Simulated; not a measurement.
# Pt3Au: levels at named points, part 3 of 3

Aim: the gap, band edges and levels at named points of Pt3Au.

DFT PBEsol, scalar-relativistic, plane waves, PAW. The steps go on from the part before.

**5. Levels with PBEsol**

The input, input.yaml:

```yaml
crystal:
  lattice:
    - [-3.9375248632, -3.9549490968, 3.9665598914]
    - [3.9381452461, 3.9655949928, 3.9778361426]
    - [-3.9417333739, 3.9585400952, -3.9671727339]
  atoms:
    - { symbol: Au, position: [-0.000188389, -0.0001970019, -0.0015289016] }
    - { symbol: Au, position: [0.2502013064, -0.0011322247, 0.7486318372] }
    - { symbol: Au, position: [-0.0012076384, 0.2501824402, 0.7485437676] }
    - { symbol: Au, position: [0.5006024489, 0.0007950174, 0.5021656036] }
    - { symbol: Pt, position: [0.2511692182, 0.2556929883, 0.4985460794] }
    - { symbol: Pt, position: [-0.0001168907, 0.4997073843, 0.5001369123] }
    - { symbol: Pt, position: [0.7490140116, -0.0025242614, 0.2463898718] }
    - { symbol: Pt, position: [0.5042396503, 0.2522182617, 0.2536220818] }
    - { symbol: Pt, position: [0.2508402998, 0.502943455, 0.253359984] }
    - { symbol: Pt, position: [-0.003494942, 0.7479583027, 0.2462270199] }
    - { symbol: Pt, position: [0.7534109945, 0.257647883, 0.0105590412] }
    - { symbol: Pt, position: [0.5013595264, 0.5014117308, -9.59669e-05] }
    - { symbol: Pt, position: [0.2528665238, 0.7487112267, 0.001587089] }
    - { symbol: Pt, position: [0.7497168089, 0.5023113752, 0.7514590077] }
    - { symbol: Pt, position: [0.4991025688, 0.7464200881, 0.7511996756] }
    - { symbol: Pt, position: [0.7424845024, 0.737853335, 0.4891968974] }
basis:
  ecutwfc: 420
kpoints:
  mp_grid: { grid: [6, 6, 6] }
  band_path: { path: [[0.0, 0.0, 0.0], [0.0, 0.0, -0.5]], npoints: 1 }
hamiltonian:
  xc: pbesol
scf:
  occupations: { method: gaussian, width: 0.1 }
  n_extra_bands: 11
output:
  forces: true
  stress: true
  eigenvalues: true
  write_density: true
  write_potential: true
  elf: true
  volumetric_format: npy
```

Started as:

```console
$ dft run input.yaml --threads 4 --pin off --max-ram 10240MiB --backend cpu --events-out ev --progress --plain --runs-dir out
```

The program printed:

```text
Warning: RAYON_NUM_THREADS=4 ignored (pool sized by the plan → 4); use --threads N
scf.n_extra_bands = 11 over 146 filled bands (N_el = 292.0): the run solves 157 bands
Engine: dft, aarch64-unknown-linux-gnu
Pseudopotentials: kind: paw
Pseudopotential: Au, paw, valence charge 19, recommended cutoff 420 eV (normal), Au.paw
Pseudopotential: Pt, paw, valence charge 18, recommended cutoff 420 eV (normal), Pt.paw
Functional definition: PBEsol
  exchange = pbesol_x
  correlation = pbesol_c
Crystal: 16 atoms, lattice volume = 248.009 Å³
Basis set: ecut = 420 eV, 4879 PW (Γ), exchange–correlation on 96×96×96 points (8 copies of the dense FFT grid, shifted against one another)
Bands: 157, of which v1, the nominal top of the filled ones, is band 146 counted from 1 (145 counted from 0)
Symmetry: 1 space group operations
Space group: P1 (ITA 1), of the structure as read, at distance tolerance 6.3e-5 Å
k-points: 112 of 216 (time reversal used)
Non-local potential: Au, projectors of the file, l = 0: 3, l = 1: 2, l = 2: 2, l = 3: 1
Non-local potential: Pt, projectors of the file, l = 0: 3, l = 1: 2, l = 2: 2, l = 3: 1
PAW form: soft (Blöchl's): semilocal exchange-correlation on the pseudo side does not see the compensation charge
PAW frozen core: Au, regenerated for the run's functional, and the local potential with it (the file was generated under x = pbe(κ = 0.804, μ = 0.2195149727645171), c = pbe(β = 0.06672455060314922))
PAW frozen core: Pt, regenerated for the run's functional, and the local potential with it (the file was generated under x = pbe(κ = 0.804, μ = 0.2195149727645171), c = pbe(β = 0.06672455060314922))
PAW one-centre angular grid: Au, 590 points (default); XC on 64 Gauss nodes
PAW one-centre angular grid: Pt, 590 points (default); XC on 64 Gauss nodes
Initial density: superposition of atomic densities (neutral atoms: chi_scale 0, normalization atom), corrected by the library's trained network
Initial wavefunctions: pseudopotential atomic-orbital guess
Functional: x = pbesol(κ = 0.804, μ = 0.12345679012345678), c = pbesol(β = 0.046)
SCF iter   1: F=—  HF=-200633.413407 eV  |F-HF|=—  |Δ(HF+E_count)|=         —  Δρ=8.85e-3  dr2=2.36e-1  ethr=1.77e-3  ⟨swp⟩=4.5  Hψ=53899  notcnv=0
preconditioner: auto → Kerker (q_TF=auto, 2.804 Å⁻¹)  [metal: Δε(μ)=0.001 eV  Ē_g=5.343 eV  σ=0.100 eV  W_gap=0.01  n_scr=86 (ndim 8)  ℏωp=30.2 eV  f_vac=0.000  D(μ)=24.27/eV (n_scr^D=320)]
SCF iter   2: F=—  HF=-200633.389812 eV  |F-HF|=—  |Δ(HF+E_count)|=   2.36e-2  Δρ=4.25e-3  dr2=6.80e-2  ethr=8.08e-5  ⟨swp⟩=2.2  Hψ=29098  notcnv=0
SCF iter   3: F=—  HF=-200633.377295 eV  |F-HF|=—  |Δ(HF+E_count)|=   1.25e-2  Δρ=7.70e-4  dr2=4.60e-3  ethr=2.33e-5  ⟨swp⟩=2.1  Hψ=26046  notcnv=0
SCF iter   4: F=—  HF=-200633.376477 eV  |F-HF|=—  |Δ(HF+E_count)|=   8.18e-4  Δρ=1.79e-4  dr2=2.58e-4  ethr=1.58e-6  ⟨swp⟩=2.0  Hψ=25868  notcnv=0
SCF iter   5: F=—  HF=-200633.376422 eV  |F-HF|=—  |Δ(HF+E_count)|=   5.53e-5  Δρ=5.56e-5  dr2=7.68e-6  ethr=8.83e-8  ⟨swp⟩=2.0  Hψ=26417  notcnv=0
SCF iter   6: F=—  HF=-200633.375852 eV  |F-HF|=—  |Δ(HF+E_count)|=   5.69e-4  Δρ=1.28e-5  dr2=4.99e-7  ethr=2.63e-9  ⟨swp⟩=2.1  Hψ=30100  notcnv=0
SCF iter   7: F=-200633.375852 eV  HF=-200633.375852 eV  |F-HF|=1.87e-8  |Δ(HF+E_count)|=   6.39e-8  Δρ=3.66e-6  dr2=3.29e-8  ethr=3.42e-11  ⟨swp⟩=11.3  Hψ=116573  notcnv=0
SCF 1 converged in 7 iterations: F = -200633.375852 eV  dr2 = 3.29e-8
NSCF: frozen V_eff on 2 k-points
SCF converged after 7 iterations
Free energy (F): -200633.375852 eV
Harris-Foulkes:  -200633.375852 eV  (|F-HF|=1.87e-8)
Internal energy: -200633.251739 eV  (E = F + TS)
E sigma→0 (E₀):  -200633.313796 eV
Entropy (-TS):   -0.124114 eV (-7.757 meV/atom)
Fermi energy:    22.407937 eV
--- Per-component energies (eV) ---
  E_band       = -2394.945666
  E_kinetic    = 10075.025587
  E_local      = -24290.769558  (includes V_loc(G=0)·N_el)
  E_nonlocal   = 2747.408891
  E_hartree    = 9372.901850
  E_xc         = -4031.598951
  E_vxc        = -4729.012202  (∫ρ·V_xc dr)
  E_paw        = -150057.740339  (= ΣΔE_a)
  E_vpaw       = -4943.393435  (= ΣTr[D̂ρ^β])
  E_aug_tail   = 0.007936  (compensation charges beyond the density's cutoff)
  E_ewald      = -44453.168845
  E_core_change = 4.681691  (= ΣΔE_core)
  E_smearing   = -0.124114  (= −TS)
  E_closure    = 0.000000  (closes the sum)
  Σ components = -200633.375852   (vs F -200633.375852, Δ=0.00e0)
--- Forces (eV/Å), atoms counted from 1 ---
  atom   1  Au    -0.00050256    -0.00052672    -0.00335766
  atom   2  Au    -0.00071137    -0.00035846    -0.00003403
  atom   3  Au    -0.00020359     0.00303269     0.00223983
  atom   4  Au    -0.00081977    -0.00098176    -0.00222868
  atom   5  Pt    -0.00049758     0.00261474     0.00056191
  atom   6  Pt     0.00055992     0.00281836     0.00053458
  atom   7  Pt    -0.00054436    -0.00297423     0.00157970
  atom   8  Pt     0.00112298    -0.00031683     0.00303560
  atom   9  Pt     0.00031556     0.00139391     0.00142830
  atom  10  Pt     0.00131346    -0.00137915    -0.00312341
  atom  11  Pt     0.00130057     0.00205828     0.00008964
  atom  12  Pt    -0.00191844    -0.00039251     0.00190190
  atom  13  Pt     0.00136585    -0.00233956    -0.00087117
  atom  14  Pt    -0.00051419     0.00114295     0.00042864
  atom  15  Pt    -0.00001240    -0.00061065     0.00036124
  atom  16  Pt    -0.00024585    -0.00318703    -0.00255682
  max |Σ_I F_I| component: 1.04e-5 eV/Å
--- Stress (GPa, compression-positive) ---
        0.014142       0.000449       0.001771
        0.000449      -0.001731      -0.012436
        0.001771      -0.012436       0.007857
  P = ⅓ Tr σ = 0.0068 GPa (0.068 kbar)
--- Band table (eV; the first three rows and the last of 112) ---
  k-point 0: bands = ["-83.1125", "-83.0954", "-83.0677", "-83.0615", "-75.8852", "-75.8789", "-75.8697", "-75.8599", "-75.8477", "-75.8387", "-75.8353", "-75.8311", "-75.8283", "-75.8230", "-75.8119", "-75.8009", "-34.5603", "-34.5445", "-34.5335", "-34.5237", "-34.5067", "-34.4821", "-34.4765", "-34.4734", "-34.4689", "-34.4514", "-34.4388", "-34.4057", "-30.2505", "-30.2378", "-30.2213", "-30.2015", "-30.1919", "-30.1598", "-30.1488", "-30.1432", "-30.1264", "-30.1237", "-30.1014", "-30.0846", "-30.0701", "-30.0696", "-30.0516", "-30.0430", "-30.0249", "-30.0158", "-30.0115", "-30.0031", "-30.0004", "-29.9930", "-29.9618", "-29.9586", "-29.9505", "-29.9471", "-29.9437", "-29.9346", "-29.9253", "-29.9213", "-29.9169", "-29.9106", "-29.8904", "-29.8871", "-29.8787", "-29.8707", "12.3438", "15.3580", "15.4323", "15.4962", "15.7958", "15.8171", "15.8286", "16.4279", "16.4817", "16.5094", "16.5130", "16.5455", "16.5717", "16.5979", "16.6462", "16.6539", "16.6909", "16.7307", "16.7370", "17.3811", "17.4556", "17.5404", "17.5667", "17.5931", "17.6266", "17.7030", "17.7667", "17.8047", "17.8074", "17.8607", "17.8789", "17.8879", "17.9210", "17.9244", "17.9346", "17.9728", "18.0083", "18.0269", "18.3234", "18.3626", "18.3751", "18.4230", "18.4451", "18.5879", "18.6563", "18.7146", "19.1746", "19.2080", "19.5335", "19.5736", "19.5892", "19.6177", "19.7588", "19.9569", "19.9991", "20.0371", "20.0576", "20.0769", "20.0906", "20.1280", "20.1657", "20.2597", "20.3475", "20.5365", "20.6313", "20.6542", "20.6996", "20.7195", "20.7643", "20.8575", "20.8772", "20.9214", "22.0311", "22.2255", "22.2968", "22.3462", "22.4716", "22.6556", "22.7029", "22.7816", "22.8548", "23.7511", "23.7759", "23.8385", "23.8882", "23.9025", "23.9671", "23.9943", "24.0386", "24.0521", "24.0551", "24.0944", "24.1501"]
  k-point 1: bands = ["-83.1125", "-83.0954", "-83.0677", "-83.0615", "-75.8848", "-75.8791", "-75.8697", "-75.8599", "-75.8478", "-75.8386", "-75.8356", "-75.8309", "-75.8283", "-75.8229", "-75.8118", "-75.8008", "-34.5603", "-34.5445", "-34.5335", "-34.5237", "-34.5067", "-34.4821", "-34.4767", "-34.4734", "-34.4691", "-34.4511", "-34.4388", "-34.4056", "-30.2479", "-30.2371", "-30.2224", "-30.2036", "-30.1922", "-30.1749", "-30.1558", "-30.1378", "-30.1274", "-30.1174", "-30.1006", "-30.0801", "-30.0774", "-30.0653", "-30.0485", "-30.0414", "-30.0262", "-30.0140", "-30.0034", "-29.9986", "-29.9918", "-29.9876", "-29.9720", "-29.9546", "-29.9535", "-29.9466", "-29.9412", "-29.9339", "-29.9288", "-29.9223", "-29.9158", "-29.9100", "-29.8960", "-29.8911", "-29.8801", "-29.8739", "12.5249", "15.4621", "15.5308", "15.6072", "15.7847", "15.8499", "15.8823", "15.9686", "16.0930", "16.1255", "16.1471", "16.1703", "16.5641", "16.5950", "16.6139", "16.6403", "16.6909", "16.7402", "16.8585", "17.3956", "17.4318", "17.5070", "17.5747", "17.6511", "17.6939", "17.7047", "17.7377", "17.7768", "17.7900", "17.8669", "17.8927", "17.9028", "17.9602", "18.0390", "18.0814", "18.1540", "18.1747", "18.2367", "18.2852", "18.3936", "18.4077", "18.4487", "18.5783", "18.6404", "18.7368", "18.7837", "19.2256", "19.2614", "19.3990", "19.4944", "19.5911", "19.6834", "19.7211", "19.7769", "19.8176", "19.9191", "20.0360", "20.1079", "20.3160", "20.3779", "20.4429", "20.5212", "20.5746", "20.6502", "20.7034", "20.7493", "20.8412", "21.0130", "21.0397", "21.1130", "21.1536", "21.2253", "21.6702", "21.8882", "21.9592", "21.9707", "22.1671", "22.2239", "22.3121", "22.5051", "22.7452", "22.8367", "23.2923", "23.3350", "23.3688", "23.4124", "23.9664", "24.0297", "24.3027", "24.3983", "24.5168", "24.5650", "24.6075"]
  k-point 2: bands = ["-83.1125", "-83.0954", "-83.0677", "-83.0615", "-75.8839", "-75.8797", "-75.8699", "-75.8601", "-75.8481", "-75.8382", "-75.8363", "-75.8306", "-75.8283", "-75.8227", "-75.8118", "-75.8008", "-34.5603", "-34.5444", "-34.5336", "-34.5238", "-34.5067", "-34.4820", "-34.4771", "-34.4733", "-34.4693", "-34.4507", "-34.4389", "-34.4054", "-30.2411", "-30.2351", "-30.2246", "-30.2060", "-30.1935", "-30.1881", "-30.1687", "-30.1534", "-30.1208", "-30.1127", "-30.0972", "-30.0884", "-30.0740", "-30.0510", "-30.0414", "-30.0305", "-30.0262", "-30.0054", "-29.9998", "-29.9931", "-29.9857", "-29.9790", "-29.9702", "-29.9602", "-29.9518", "-29.9479", "-29.9405", "-29.9360", "-29.9306", "-29.9225", "-29.9153", "-29.9111", "-29.9066", "-29.8976", "-29.8854", "-29.8799", "13.0477", "14.8264", "15.6110", "15.6228", "15.6310", "15.6447", "15.7428", "15.8164", "15.8820", "16.1492", "16.1538", "16.2982", "16.4165", "16.4518", "16.4974", "16.5161", "16.5384", "16.6990", "16.7497", "17.0620", "17.0747", "17.4157", "17.5591", "17.5855", "17.6097", "17.6245", "17.6661", "17.8341", "17.9113", "17.9710", "18.0464", "18.0787", "18.0971", "18.2235", "18.2546", "18.3350", "18.3951", "18.4748", "18.5320", "18.5962", "18.6648", "18.6906", "18.7093", "18.8154", "18.9955", "19.0443", "19.2048", "19.2511", "19.2762", "19.3516", "19.5320", "19.5665", "19.6224", "19.6746", "19.7281", "19.8309", "20.1525", "20.3515", "20.3766", "20.4204", "20.5072", "20.6213", "20.6897", "20.8141", "20.8824", "20.9951", "21.0794", "21.1646", "21.2184", "21.3130", "21.4559", "21.5353", "21.6210", "21.7122", "21.7445", "21.7803", "21.9266", "21.9525", "22.0345", "22.1057", "22.2360", "22.4948", "22.6379", "22.6803", "22.7167", "22.7869", "23.9885", "24.1303", "24.3635", "24.5133", "25.3771", "25.4253", "25.4588"]
  k-point 111: bands = ["-83.1125", "-83.0955", "-83.0677", "-83.0615", "-75.8824", "-75.8798", "-75.8712", "-75.8602", "-75.8481", "-75.8383", "-75.8374", "-75.8300", "-75.8284", "-75.8222", "-75.8118", "-75.8005", "-34.5657", "-34.5402", "-34.5336", "-34.5245", "-34.5060", "-34.4820", "-34.4763", "-34.4743", "-34.4689", "-34.4464", "-34.4383", "-34.4094", "-30.2716", "-30.2576", "-30.2486", "-30.2062", "-30.1689", "-30.1536", "-30.1462", "-30.1447", "-30.1342", "-30.1118", "-30.0894", "-30.0825", "-30.0779", "-30.0351", "-30.0263", "-30.0160", "-30.0103", "-30.0071", "-30.0041", "-29.9982", "-29.9960", "-29.9875", "-29.9695", "-29.9585", "-29.9559", "-29.9521", "-29.9431", "-29.9397", "-29.9320", "-29.9262", "-29.9200", "-29.9160", "-29.9097", "-29.9032", "-29.8917", "-29.8799", "14.9251", "14.9601", "15.0127", "15.0165", "15.0771", "15.0963", "15.1545", "15.1962", "15.2068", "15.2194", "16.5699", "16.6001", "16.7113", "16.7709", "16.7799", "16.8433", "16.8851", "16.8933", "16.9243", "16.9710", "17.1170", "17.1450", "17.4686", "17.5602", "17.6267", "17.7126", "17.7176", "17.7602", "17.8754", "17.9246", "17.9601", "17.9787", "18.0041", "18.0259", "18.2303", "18.3346", "18.3765", "18.4217", "18.5088", "18.5595", "18.6014", "18.7548", "18.8882", "19.1809", "19.2469", "19.2762", "19.4623", "19.5687", "19.7425", "19.7842", "19.7859", "19.8583", "19.8729", "19.9883", "20.0626", "20.0745", "20.1569", "20.1983", "20.3117", "20.3209", "20.3787", "20.3803", "20.4478", "20.4659", "20.4934", "20.6363", "21.0804", "21.2299", "21.4240", "21.5144", "21.5780", "21.6250", "21.8389", "21.8553", "21.8743", "21.9050", "21.9380", "22.0857", "22.1343", "22.2509", "22.2965", "22.3061", "22.3520", "22.4044", "22.5553", "22.6740", "22.6861", "22.7868", "22.8305", "22.8980", "27.5497", "27.6318", "27.6619"]
```

Wall time 3.2 min (4 threads of Arm Neoverse V1, shared host); peak memory 3.2 GiB.

Levels at named points, in eV from the top of the last band filled by count:

| point | band 144 | band 145 | band 146 | band 147 | band 148 | band 149 |
| --- | --- | --- | --- | --- | --- | --- |
| Γ | -0.97 | -0.90 | 0.00 | 0.02 | 0.09 | 0.14 |
| bottom* | -1.65 | -1.64 | -1.61 | -1.59 | -1.58 | -1.55 |

* Points where the relaxation's level has its edges, typed into the path; another level's edges can lie beside them.

**6. All levels side by side**

| level | k mesh | gap (eV) | least direct gap (eV) | top at | bottom at | CPU time (s) |
| --- | --- | --- | --- | --- | --- | --- |
| PBEsol | 6×6×6 | 0.00 | 0.00 | Γ | (0.00, 0.00, -0.50) | 770 |

Gaps are by band count over the mesh and the named points; a gap of 0 means that the bands overlap or touch.

**7. What came out**

What follows sums up all 3 parts.

```
                                                               quantity                                                                         value
                                                           relaxed cell  a = 6.847 Å, b = 6.852 Å, c = 6.860 Å, α = 109.39°, β = 109.16°, γ = 109.77°
                                                   space group (0.01 Å)                                                                    P1 (No. 1)
                                                                 volume                                                                 15.50 Å³/atom
formation energy (elements from runs with the same settings, not shown)                                                                 +0.06 eV/atom
                                                            gap, PBEsol                                                                       0.00 eV
```

In words: Relaxation left the volume within 0.5 % of the start. At PBEsol the bands touch or overlap. Spin-orbit coupling is left out for Au, Pt.
